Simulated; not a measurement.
**BeHg3: one candidate structure**

Aim: relax BeHg3 from this start, BiF3 (D0_3) type (Fm-3m, No. 225), and see where it ends.

Program: an electronic-structure code. Level of theory: DFT PBE, scalar-relativistic, plane waves, PAW. These are calculated values, not measurements.

1 further run of the same task is left out (it didn't finish).

### 1 The structure to begin with

The structure is cubic, space group Fm-3m (No. 225). Conventional cell: a = 7.233 Å, b = 7.233 Å, c = 7.233 Å, α = 90.00°, β = 90.00°, γ = 90.00°. Be (site symmetry m-3m) has 8 Hg at 3.13 Å as nearest neighbours. Hg (site symmetry m-3m) is surrounded by 8 Hg at 3.13 Å. Hg (site symmetry -43m) is surrounded by 4 Be at 3.13 Å and 4 Hg at 3.13 Å.

As a file:

```cif
data_structure
_symmetry_space_group_name_H-M 'P 1'
_symmetry_Int_Tables_number 1
_cell_length_a 5.1143
_cell_length_b 5.1143
_cell_length_c 5.1143
_cell_angle_alpha 60.000
_cell_angle_beta 60.000
_cell_angle_gamma 60.000
_cell_volume 94.59
loop_
_atom_site_label
_atom_site_type_symbol
_atom_site_fract_x
_atom_site_fract_y
_atom_site_fract_z
_atom_site_occupancy
Be1 Be 0.00000 0.00000 0.00000 1
Hg1 Hg 0.50000 0.50000 0.50000 1
Hg2 Hg 0.25000 0.25000 0.25000 1
Hg3 Hg 0.75000 0.75000 0.75000 1
```

### 2 Quick check of gap, pressure and forces

The input, input.yaml:

```yaml
crystal:
  lattice:
    - [0.0, 3.6163598909, 3.6163598909]
    - [3.6163598909, 0.0, 3.6163598909]
    - [3.6163598909, 3.6163598909, 0.0]
  atoms:
    - { symbol: Be, position: [0.0, 0.0, 0.0] }
    - { symbol: Hg, position: [0.5, 0.5, 0.5] }
    - { symbol: Hg, position: [0.25, 0.25, 0.25] }
    - { symbol: Hg, position: [0.75, 0.75, 0.75] }
basis:
  ecutwfc: 420
kpoints:
  mp_grid: { grid: [4, 4, 4] }
hamiltonian:
  xc: pbe
scf:
  occupations: { method: gaussian, width: 0.1 }
  lower_state_search: "off"
output:
  forces: true
  stress: true
  eigenvalues: true
```

Run with:

```bash
> dft run input.yaml --threads 1 --pin off --max-ram 2560MiB --backend cpu --events-out ev --progress --plain --runs-dir out
```

Output, cut to the lines that bear on the results:

```text
Warning: RAYON_NUM_THREADS=1 ignored (pool sized by the plan → 1); use --threads N
[...]
Pseudopotentials: kind: paw
Pseudopotential: Be, paw, valence charge 2, recommended cutoff 420 eV (normal), Be.paw
Pseudopotential: Hg, paw, valence charge 20, recommended cutoff 420 eV (normal), Hg.paw
Functional definition: PBE
[...]
Crystal: 4 atoms, lattice volume = 94.590 Å³
Basis set: ecut = 420 eV, 1837 PW (Γ), exchange–correlation on 72×72×72 points (8 copies of the dense FFT grid, shifted against one another)
Bands: 38, of which v1, the nominal top of the filled ones, is band 31 counted from 1 (30 counted from 0)
Symmetry: 48 space group operations
Space group: Fm-3m (ITA 225), of the structure as read, at distance tolerance 4.6e-5 Å
k-points: 8 of 64
[...]
SCF iter   1: F=—  HF=-41530.633591 eV  |F-HF|=—  |Δ(HF+E_count)|=         —  Δρ=1.60e-3  dr2=5.83e-3  ethr=1.77e-3  ⟨swp⟩=6.8  Hψ=1202  notcnv=0
[...]
SCF iter   6: F=-41530.634362 eV  HF=-41530.634362 eV  |F-HF|=2.22e-9  |Δ(HF+E_count)|=   1.61e-7  Δρ=5.46e-6  dr2=2.50e-8  ethr=1.61e-10  ⟨swp⟩=8.0  Hψ=1302  notcnv=0
[...]
SCF converged after 6 iterations
Free energy (F): -41530.634362 eV
[...]
E sigma→0 (E₀):  -41530.622571 eV
Entropy (-TS):   -0.023581 eV (-5.895 meV/atom)
Fermi energy:    11.076426 eV
[...]
--- Forces (eV/Å), atoms counted from 1 ---
  atom   1  Be    -0.00000000     0.00000000    -0.00000000
  atom   2  Hg     0.00000000    -0.00000000     0.00000000
  atom   3  Hg    -0.00000000     0.00000000     0.00000000
  atom   4  Hg    -0.00000000     0.00000000     0.00000000
[...]
--- Stress (GPa, compression-positive) ---
       -2.914271       0.000000      -0.000000
        0.000000      -2.914271       0.000000
        0.000000      -0.000000      -2.914271
  P = ⅓ Tr σ = -2.9143 GPa (-29.143 kbar)
--- Band table (eV; the first three rows and the last of 8) ---
[...]
```

It took 2.6 s on 1 thread of Arm Neoverse N1, shared host; peak memory 0.32 GiB.

The probe gives pressure -2.9 GPa, largest force 0.00 eV/Å, gap on this mesh none (metal). By this gap the next run takes a mesh of 12×12×12.

### 3 Relaxing cell and atoms

input.yaml: that of step 2 with these lines changed.

```diff
@@ -13,3 +13,3 @@
 kpoints:
-  mp_grid: { grid: [4, 4, 4] }
+  mp_grid: { grid: [12, 12, 12] }
 hamiltonian:
@@ -18,3 +18,2 @@
   occupations: { method: gaussian, width: 0.1 }
-  lower_state_search: "off"
 output:
@@ -23 +22,6 @@
   eigenvalues: true
+relax:
+  adjacent_minimum: "off"
+  f_tol: 0.01
+  max_steps: 80
+  cell: { stress_tol: 0.05 }
```

Run with:

```bash
> dft run input.yaml --threads 1 --pin off --max-ram 2560MiB --backend cpu --events-out ev --progress --plain --runs-dir out
```

Output:

```text
Warning: RAYON_NUM_THREADS=1 ignored (pool sized by the plan → 1); use --threads N
Engine: dft, aarch64-unknown-linux-gnu
[... 4 set-up lines as earlier in the session ...]
  parameter kappa = 0.804
  parameter beta = 0.06672455060314922
  exchange = pbe_x(kappa = kappa, mu = beta*pi^2/3)
  correlation = pbe_c(beta = beta)
Crystal: 4 atoms, lattice volume = 94.590 Å³
Basis set: ecut = 420 eV, 1837 PW (Γ), exchange–correlation on 72×72×72 points (8 copies of the dense FFT grid, shifted against one another)
Bands: 38, of which v1, the nominal top of the filled ones, is band 31 counted from 1 (30 counted from 0)
[... 2 set-up lines as earlier in the session ...]
k-points: 72 of 1728
Non-local potential: Be, projectors of the file, l = 0: 2, l = 1: 2, l = 2: 1
Non-local potential: Hg, projectors of the file, l = 0: 3, l = 1: 2, l = 2: 2, l = 3: 1
PAW form: soft (Blöchl's): semilocal exchange-correlation on the pseudo side does not see the compensation charge
PAW one-centre angular grid: Be, 110 points (default); XC on 64 Gauss nodes
PAW one-centre angular grid: Hg, 590 points (default); XC on 64 Gauss nodes
Initial density: superposition of atomic densities (neutral atoms: chi_scale 0, normalization atom), corrected by the library's trained network
Initial wavefunctions: pseudopotential atomic-orbital guess
Functional: x = pbe(κ = 0.804, μ = 0.2195149727645171), c = pbe(β = 0.06672455060314922)
SCF iter   1: F=—  HF=-41530.877811 eV  |F-HF|=—  |Δ(HF+E_count)|=         —  Δρ=1.67e-3  dr2=6.39e-3  ethr=1.77e-3  ⟨swp⟩=6.5  Hψ=10561  notcnv=0  defer=4
preconditioner: auto → Kerker (q_TF=auto, 2.543 Å⁻¹)  [metal: Δε(μ)=0.011 eV  Ē_g=9.732 eV  σ=0.100 eV  W_gap=0.06  n_scr=26 (ndim 8)  ℏωp=23.5 eV  f_vac=0.000  D(μ)=1.65/eV (n_scr^D=14)]
SCF iter   2: F=—  HF=-41530.878845 eV  |F-HF|=—  |Δ(HF+E_count)|=   1.03e-3  Δρ=8.21e-4  dr2=1.63e-3  ethr=1.03e-5  ⟨swp⟩=2.2  Hψ=4229  notcnv=0  defer=6
SCF iter   3: F=—  HF=-41530.878662 eV  |F-HF|=—  |Δ(HF+E_count)|=   1.83e-4  Δρ=3.04e-4  dr2=2.77e-4  ethr=2.63e-6  ⟨swp⟩=1.9  Hψ=2741  notcnv=0  defer=6
SCF iter   4: F=—  HF=-41530.878590 eV  |F-HF|=—  |Δ(HF+E_count)|=   7.13e-5  Δρ=9.43e-5  dr2=9.53e-6  ethr=4.47e-7  ⟨swp⟩=2.0  Hψ=2830  notcnv=0  defer=6
SCF iter   5: F=—  HF=-41530.878579 eV  |F-HF|=—  |Δ(HF+E_count)|=   1.10e-5  Δρ=2.21e-5  dr2=3.29e-7  ethr=1.54e-8  ⟨swp⟩=2.4  Hψ=4024  notcnv=0  defer=6
SCF iter   6: F=-41530.878579 eV  HF=-41530.878579 eV  |F-HF|=3.45e-8  |Δ(HF+E_count)|=   1.19e-7  Δρ=7.59e-6  dr2=4.44e-8  ethr=1.61e-10  ⟨swp⟩=8.0  Hψ=11863  notcnv=0
SCF 1 converged in 6 iterations: F = -41530.878579 eV  dr2 = 4.44e-8
relax step   1: F+E_penalty+E_count = -41530.87857947 eV  Δ(F+E_penalty+E_count) = +0.000e0 eV  max|allowed force component| = 1.735e-18 eV/Å  Δτ_max = 0.0000 Å  P = -2.398 GPa  Ω = 94.590 Å³  (6 SCF iters, dr2 threshold 1.00e-7 eV, accepted)
Crystal: 4 atoms, lattice volume = 87.555 Å³
Basis set: ecut = 420 eV, 1687 PW (Γ), exchange–correlation on 72×72×72 points (8 copies of the dense FFT grid, shifted against one another)
Initial density: handed on by an earlier stage of this run
Initial wavefunctions: those handed on with the density
iter 1 solved again at ethr=4.88e-5 eV; its pass at ethr=3.10e-3 eV (dr2=3.02e-2 eV) is discarded
SCF iter   1: F=—  HF=-41530.961302 eV  |F-HF|=—  |Δ(HF+E_count)|=         —  Δρ=4.36e-3  dr2=3.22e-2  ethr=4.88e-5  ⟨swp⟩=1.3  Hψ=12198  notcnv=0
preconditioner: auto → Kerker (q_TF=auto, 2.576 Å⁻¹)  [metal: Δε(μ)=0.012 eV  Ē_g=10.019 eV  σ=0.100 eV  W_gap=0.07  n_scr=26 (ndim 8)  ℏωp=24.5 eV  f_vac=0.000  D(μ)=1.82/eV (n_scr^D=14)]
SCF iter   2: F=—  HF=-41530.955213 eV  |F-HF|=—  |Δ(HF+E_count)|=   6.09e-3  Δρ=2.33e-3  dr2=1.02e-2  ethr=4.88e-5  ⟨swp⟩=1.0  Hψ=2736  notcnv=0
SCF iter   3: F=—  HF=-41530.952739 eV  |F-HF|=—  |Δ(HF+E_count)|=   2.47e-3  Δρ=6.42e-4  dr2=3.11e-4  ethr=1.64e-5  ⟨swp⟩=2.4  Hψ=3958  notcnv=0
SCF iter   4: F=—  HF=-41530.952741 eV  |F-HF|=—  |Δ(HF+E_count)|=   2.14e-6  Δρ=1.48e-4  dr2=2.76e-5  ethr=5.01e-7  ⟨swp⟩=2.1  Hψ=4393  notcnv=0
SCF iter   5: F=—  HF=-41530.952740 eV  |F-HF|=—  |Δ(HF+E_count)|=   6.81e-7  Δρ=5.17e-5  dr2=2.19e-6  ethr=4.44e-8  ⟨swp⟩=2.1  Hψ=4089  notcnv=0
SCF iter   6: F=-41530.952740 eV  HF=-41530.952740 eV  |F-HF|=5.45e-8  |Δ(HF+E_count)|=   1.01e-7  Δρ=1.26e-5  dr2=1.28e-7  ethr=6.45e-10  ⟨swp⟩=5.8  Hψ=11183  notcnv=0
SCF 2 converged in 6 iterations: F = -41530.952740 eV  dr2 = 1.28e-7
relax step   2: F+E_penalty+E_count = -41530.95274020 eV  Δ(F+E_penalty+E_count) = -7.416e-2 eV  max|allowed force component| = 2.949e-17 eV/Å  Δτ_max = 0.0000 Å  P = -0.700 GPa  Ω = 87.555 Å³  energy of the carried Pulay correction = +1.981e-3 eV  (6 SCF iters, dr2 threshold 4.00e-7 eV, accepted)
Crystal: 4 atoms, lattice volume = 84.951 Å³
Basis set: ecut = 420 eV, 1639 PW (Γ), exchange–correlation on 72×72×72 points (8 copies of the dense FFT grid, shifted against one another)
iter 1 solved again at ethr=1.02e-5 eV; its pass at ethr=3.10e-3 eV (dr2=6.35e-3 eV) is discarded
SCF iter   1: F=—  HF=-41530.958228 eV  |F-HF|=—  |Δ(HF+E_count)|=         —  Δρ=1.84e-3  dr2=5.96e-3  ethr=1.02e-5  ⟨swp⟩=1.9  Hψ=12056  notcnv=0
preconditioner: auto → Kerker (q_TF=auto, 2.589 Å⁻¹)  [metal: Δε(μ)=0.007 eV  Ē_g=10.233 eV  σ=0.100 eV  W_gap=0.04  n_scr=26 (ndim 8)  ℏωp=24.8 eV  f_vac=0.000  D(μ)=1.71/eV (n_scr^D=14)]
SCF iter   2: F=—  HF=-41530.957071 eV  |F-HF|=—  |Δ(HF+E_count)|=   1.16e-3  Δρ=9.69e-4  dr2=1.86e-3  ethr=9.61e-6  ⟨swp⟩=1.0  Hψ=2736  notcnv=0
SCF iter   3: F=—  HF=-41530.956581 eV  |F-HF|=—  |Δ(HF+E_count)|=   4.90e-4  Δρ=2.41e-4  dr2=6.28e-5  ethr=3.00e-6  ⟨swp⟩=2.6  Hψ=4015  notcnv=0
SCF iter   4: F=—  HF=-41530.956570 eV  |F-HF|=—  |Δ(HF+E_count)|=   1.16e-5  Δρ=4.15e-5  dr2=1.86e-6  ethr=1.01e-7  ⟨swp⟩=2.0  Hψ=2969  notcnv=0
SCF iter   5: F=-41530.956570 eV  HF=-41530.956570 eV  |F-HF|=1.60e-8  |Δ(HF+E_count)|=   2.85e-7  Δρ=1.29e-5  dr2=1.34e-7  ethr=6.45e-10  ⟨swp⟩=6.1  Hψ=11283  notcnv=0
SCF 3 converged in 5 iterations: F = -41530.956570 eV  dr2 = 1.34e-7
relax step   3: F+E_penalty+E_count = -41530.95656983 eV  Δ(F+E_penalty+E_count) = -3.830e-3 eV  max|allowed force component| = 3.354e-17 eV/Å  Δτ_max = 0.0000 Å  P = +0.383 GPa  Ω = 84.951 Å³  energy of the carried Pulay correction = +2.753e-3 eV  (5 SCF iters, dr2 threshold 4.00e-7 eV, accepted)
Crystal: 4 atoms, lattice volume = 85.778 Å³
iter 1 solved again at ethr=6.00e-7 eV; its pass at ethr=3.10e-3 eV (dr2=3.72e-4 eV) is discarded
SCF iter   1: F=—  HF=-41530.957490 eV  |F-HF|=—  |Δ(HF+E_count)|=         —  Δρ=5.96e-4  dr2=6.42e-4  ethr=6.00e-7  ⟨swp⟩=2.0  Hψ=11743  notcnv=0
eigensolver tolerance schedule calibrated: the retry pair's looser diagonalisation under-reported the residual by θ = 0.42 (0.11/decade); ethr = c·dr2/N_el runs at the constant in force after the calibration composes with the one it found (an armed cap, an earlier calibration), c = 7.8e-2
preconditioner: auto → Kerker (q_TF=auto, 2.585 Å⁻¹)  [metal: Δε(μ)=0.008 eV  Ē_g=10.228 eV  σ=0.100 eV  W_gap=0.05  n_scr=26 (ndim 8)  ℏωp=24.7 eV  f_vac=0.000  D(μ)=1.70/eV (n_scr^D=14)]
SCF iter   2: F=—  HF=-41530.957369 eV  |F-HF|=—  |Δ(HF+E_count)|=   1.21e-4  Δρ=3.10e-4  dr2=1.98e-4  ethr=6.00e-7  ⟨swp⟩=2.2  Hψ=4017  notcnv=0
SCF iter   3: F=—  HF=-41530.957300 eV  |F-HF|=—  |Δ(HF+E_count)|=   6.93e-5  Δρ=7.24e-5  dr2=7.52e-6  ethr=2.49e-7  ⟨swp⟩=2.5  Hψ=3995  notcnv=0
SCF iter   4: F=-41530.957299 eV  HF=-41530.957299 eV  |F-HF|=3.38e-8  |Δ(HF+E_count)|=   9.24e-7  Δρ=1.84e-5  dr2=2.48e-7  ethr=4.62e-10  ⟨swp⟩=3.9  Hψ=10914  notcnv=0
SCF 4 converged in 4 iterations: F = -41530.957299 eV  dr2 = 2.48e-7
relax step   4: F+E_penalty+E_count = -41530.95729856 eV  Δ(F+E_penalty+E_count) = -7.287e-4 eV  max|allowed force component| = 3.123e-17 eV/Å  Δτ_max = 0.0000 Å  P = +0.001 GPa  Ω = 85.778 Å³  energy of the carried Pulay correction = +2.506e-3 eV  (4 SCF iters, dr2 threshold 3.67e-7 eV, accepted)
Initial wavefunctions: pseudopotential atomic-orbital guess (no wavefunctions were taken with the density)
iter 1 solved again at ethr=4.87e-7 eV; its pass at ethr=3.10e-3 eV (dr2=3.02e-4 eV) is discarded
SCF iter   1: F=—  HF=-41530.954788 eV  |F-HF|=—  |Δ(HF+E_count)|=         —  Δρ=2.34e-4  dr2=7.63e-6  ethr=4.87e-7  ⟨swp⟩=2.9  Hψ=16600  notcnv=0
preconditioner: auto → Kerker (q_TF=auto, 2.585 Å⁻¹)  [metal: Δε(μ)=0.006 eV  Ē_g=10.212 eV  σ=0.100 eV  W_gap=0.03  n_scr=26 (ndim 8)  ℏωp=24.7 eV  f_vac=0.000  D(μ)=1.70/eV (n_scr^D=14)]
SCF iter   2: F=—  HF=-41530.954783 eV  |F-HF|=—  |Δ(HF+E_count)|=   5.14e-6  Δρ=1.22e-4  dr2=2.00e-6  ethr=1.23e-8  ⟨swp⟩=2.3  Hψ=4609  notcnv=0
SCF iter   3: F=—  HF=-41530.954778 eV  |F-HF|=—  |Δ(HF+E_count)|=   5.52e-6  Δρ=1.49e-5  dr2=4.36e-8  ethr=3.22e-9  ⟨swp⟩=2.6  Hψ=4624  notcnv=0
SCF iter   4: F=—  HF=-41530.954778 eV  |F-HF|=—  |Δ(HF+E_count)|=   3.55e-8  Δρ=1.60e-6  dr2=3.19e-9  ethr=7.03e-11  ⟨swp⟩=2.0  Hψ=4102  notcnv=0
SCF iter   5: F=—  HF=-41530.954778 eV  |F-HF|=—  |Δ(HF+E_count)|=  9.46e-11  Δρ=5.16e-7  dr2=1.95e-10  ethr=5.15e-12  ⟨swp⟩=2.5  Hψ=4152  notcnv=0
SCF iter   6: F=-41530.954778 eV  HF=-41530.954778 eV  |F-HF|=7.28e-12  |Δ(HF+E_count)|=  1.46e-11  Δρ=1.08e-7  dr2=9.15e-12  ethr=1.00e-12  ⟨swp⟩=4.3  Hψ=9389  notcnv=0
SCF 5 converged in 6 iterations: F = -41530.954778 eV  dr2 = 9.15e-12
relax step   5: F+E_penalty+E_count = -41530.95477754 eV  Δ(F+E_penalty+E_count) = +2.521e-3 eV  max|allowed force component| = 3.180e-17 eV/Å  Δτ_max = 0.0000 Å  P = -0.004 GPa  Ω = 85.778 Å³  stress off target by 3.63e-3 GPa  SCF on the basis re-selected at this cell (its energy is not comparable with the rows above)  (6 SCF iters)
basis re-selected at this cell: Δ(F+E_penalty+E_count) = +2.521e-3 eV, ΔP = -0.004 GPa vs the last step (what re-selecting the basis moved, of the pressure what is left beyond the Pulay correction that the steps carried, after the strain that the cell walked since its last selection, with what the two solves' SCF thresholds leave and, on support functions, any second-order correction that the steps lacked; it is no measure of the basis error at this ecutwfc). This SCF's stress stands 3.63e-3 GPa from its target on what of the cell is left free (relax.cell.stress_tol is 5.00e-2 GPa) and its largest allowed force component is 3.18e-17 eV/Å (relax.f_tol is 1.00e-2 eV/Å): within both
SCF converged after 6 iterations
Free energy (F): -41530.954778 eV
Harris-Foulkes:  -41530.954778 eV  (|F-HF|=7.28e-12)
Internal energy: -41530.946263 eV  (E = F + TS)
E sigma→0 (E₀):  -41530.950520 eV
Entropy (-TS):   -0.008515 eV (-2.129 meV/atom)
Fermi energy:    13.040343 eV
--- Per-component energies (eV) ---
  E_band       = -1259.680199
  E_kinetic    = 1825.728009
  E_local      = -8606.908240  (includes V_loc(G=0)·N_el)
  E_nonlocal   = 220.469924
  E_hartree    = 3716.421724
  E_xc         = -679.452897
  E_vxc        = -805.746478  (∫ρ·V_xc dr)
  E_paw        = -29892.306448  (= ΣΔE_a)
  E_vpaw       = -1326.069773  (= ΣTr[D̂ρ^β])
  E_aug_tail   = 0.002763  (compensation charges beyond the density's cutoff)
  E_ewald      = -8114.901097
  E_smearing   = -0.008515  (= −TS)
  E_closure    = 0.000000  (closes the sum)
  Σ components = -41530.954778   (vs F -41530.954778, Δ=0.00e0)
--- Forces (eV/Å), atoms counted from 1 ---
  atom   1  Be    -0.00000000    -0.00000000    -0.00000000
  atom   2  Hg     0.00000000    -0.00000000    -0.00000000
  atom   3  Hg    -0.00000000    -0.00000000    -0.00000000
  atom   4  Hg     0.00000000     0.00000000     0.00000000
  max |Σ_I F_I| component: 4.63e-18 eV/Å
--- Stress (GPa, compression-positive) ---
       -0.003629       0.000000       0.000000
        0.000000      -0.003629       0.000000
        0.000000       0.000000      -0.003629
  P = ⅓ Tr σ = -0.0036 GPa (-0.036 kbar)
--- Band table (eV; the first three rows and the last of 72) ---
  k-point 0: bands = ["-101.9461", "-101.9454", "-101.9408", "-50.4013", "-50.4013", "-50.4013", "-50.3851", "-50.3851", "-50.3851", "-50.3672", "-50.3672", "-50.3672", "3.9080", "5.1849", "5.1849", "5.5986", "5.5986", "5.5986", "5.6106", "5.6106", "5.6106", "6.7203", "6.7203", "6.7910", "6.7910", "6.8286", "6.8286", "6.8286", "12.8118", "13.2186", "15.1681", "15.1681", "15.1681", "15.9212", "15.9212", "15.9212", "17.1268", "17.1268"]
  k-point 1: bands = ["-101.9461", "-101.9454", "-101.9408", "-50.4016", "-50.4016", "-50.4014", "-50.3849", "-50.3849", "-50.3846", "-50.3677", "-50.3671", "-50.3671", "3.9777", "5.2011", "5.2011", "5.4740", "5.5378", "5.5378", "5.6828", "5.6828", "5.7544", "6.7112", "6.7112", "6.7333", "6.7333", "6.7735", "6.8689", "6.8689", "12.5879", "13.1323", "14.7626", "14.9949", "14.9949", "15.7501", "15.9863", "15.9863", "17.1879", "17.2401"]
  k-point 2: bands = ["-101.9460", "-101.9454", "-101.9409", "-50.4022", "-50.4022", "-50.4014", "-50.3844", "-50.3844", "-50.3832", "-50.3690", "-50.3670", "-50.3670", "4.1806", "5.2491", "5.2491", "5.3759", "5.4819", "5.4819", "5.7708", "5.7708", "5.9156", "6.6210", "6.6242", "6.6242", "6.7068", "6.7068", "6.9059", "6.9059", "11.7582", "12.9898", "14.6059", "14.7127", "14.7127", "15.3008", "15.8917", "15.8917", "17.6743", "17.6743"]
  k-point 71: bands = ["-101.9455", "-101.9455", "-101.9413", "-50.4081", "-50.4007", "-50.4007", "-50.3857", "-50.3798", "-50.3798", "-50.3702", "-50.3702", "-50.3657", "5.1519", "5.1519", "5.3120", "5.3617", "5.4003", "5.9530", "5.9530", "6.1640", "6.2355", "6.2355", "6.3232", "6.5158", "6.7983", "6.7983", "7.1437", "8.6806", "8.8013", "8.8013", "9.7955", "15.3470", "15.6358", "15.6358", "16.3064", "19.6662", "19.6662", "21.6369"]
--- Relaxed structure (4 steps of the walk, 4 accepted, 1 SCFs on fresh bases) ---
  F+E_penalty+E_count = -41530.95477754 eV   max|allowed force component| = 3.180e-17 eV/Å   (the final SCF, on the basis selected at the relaxed cell)
  cell:  # Å, volume = 85.7782 Å³
    - [1.1464587193849321e-33, 3.500383624699119, 3.500383624699119]
    - [3.500383624699119, 2.29291729496877e-34, 3.500383624699119]
    - [3.500383624699119, 3.500383624699119, 1.7833802115134557e-34]
  atoms:
    - { symbol: Be, position: [6.742990874646957e-34, -1.35026242607081e-33, -4.47406181851318e-34] }
    - { symbol: Hg, position: [0.5, 0.5, 0.5] }
    - { symbol: Hg, position: [0.25, 0.25, 0.25] }
    - { symbol: Hg, position: [0.75, 0.75, 0.75] }
```

Run time: 98 s. Hardware: 1 thread of Arm Neoverse N1, shared host; peak memory 0.47 GiB.

The steps of the relaxation:

| step | E - E(step 1) (eV/cell) | largest force component (eV/Å) | pressure (GPa) | volume (Å³) |
| --- | --- | --- | --- | --- |
| 1 | 0.0000 | 0.0000 | -2.40 | 94.59 |
| 2 | -0.0742 | 0.0000 | -0.70 | 87.56 |
| 3 | -0.0780 | 0.0000 | 0.38 | 84.95 |
| 4 | -0.0787 | 0.0000 | 0.00 | 85.78 |
| 5 | -0.0762 | 0.0000 | 0.00 | 85.78 |

Step 1 is the start. Step 5 repeats the geometry before it on a plane-wave basis chosen anew for that cell, so its energy need not be comparable with the rows above.

Lengths and angles in the start's conventional setting:

|  | before | after | change |
| --- | --- | --- | --- |
| a (Å) | 7.233 | 7.001 | -3.2 % |
| b (Å) | 7.233 | 7.001 | -3.2 % |
| c (Å) | 7.233 | 7.001 | -3.2 % |
| volume (Å³/atom) | 23.65 | 21.44 | -9.3 % |
| shortest distance (Å) | 3.132 | 3.031 | -3.2 % |
| space group (0.01 Å) | Fm-3m | Fm-3m | same |

The run keeps the 48 symmetry operations of the start, so it could not have lowered the symmetry.

(Continued in part 2 of 2.)
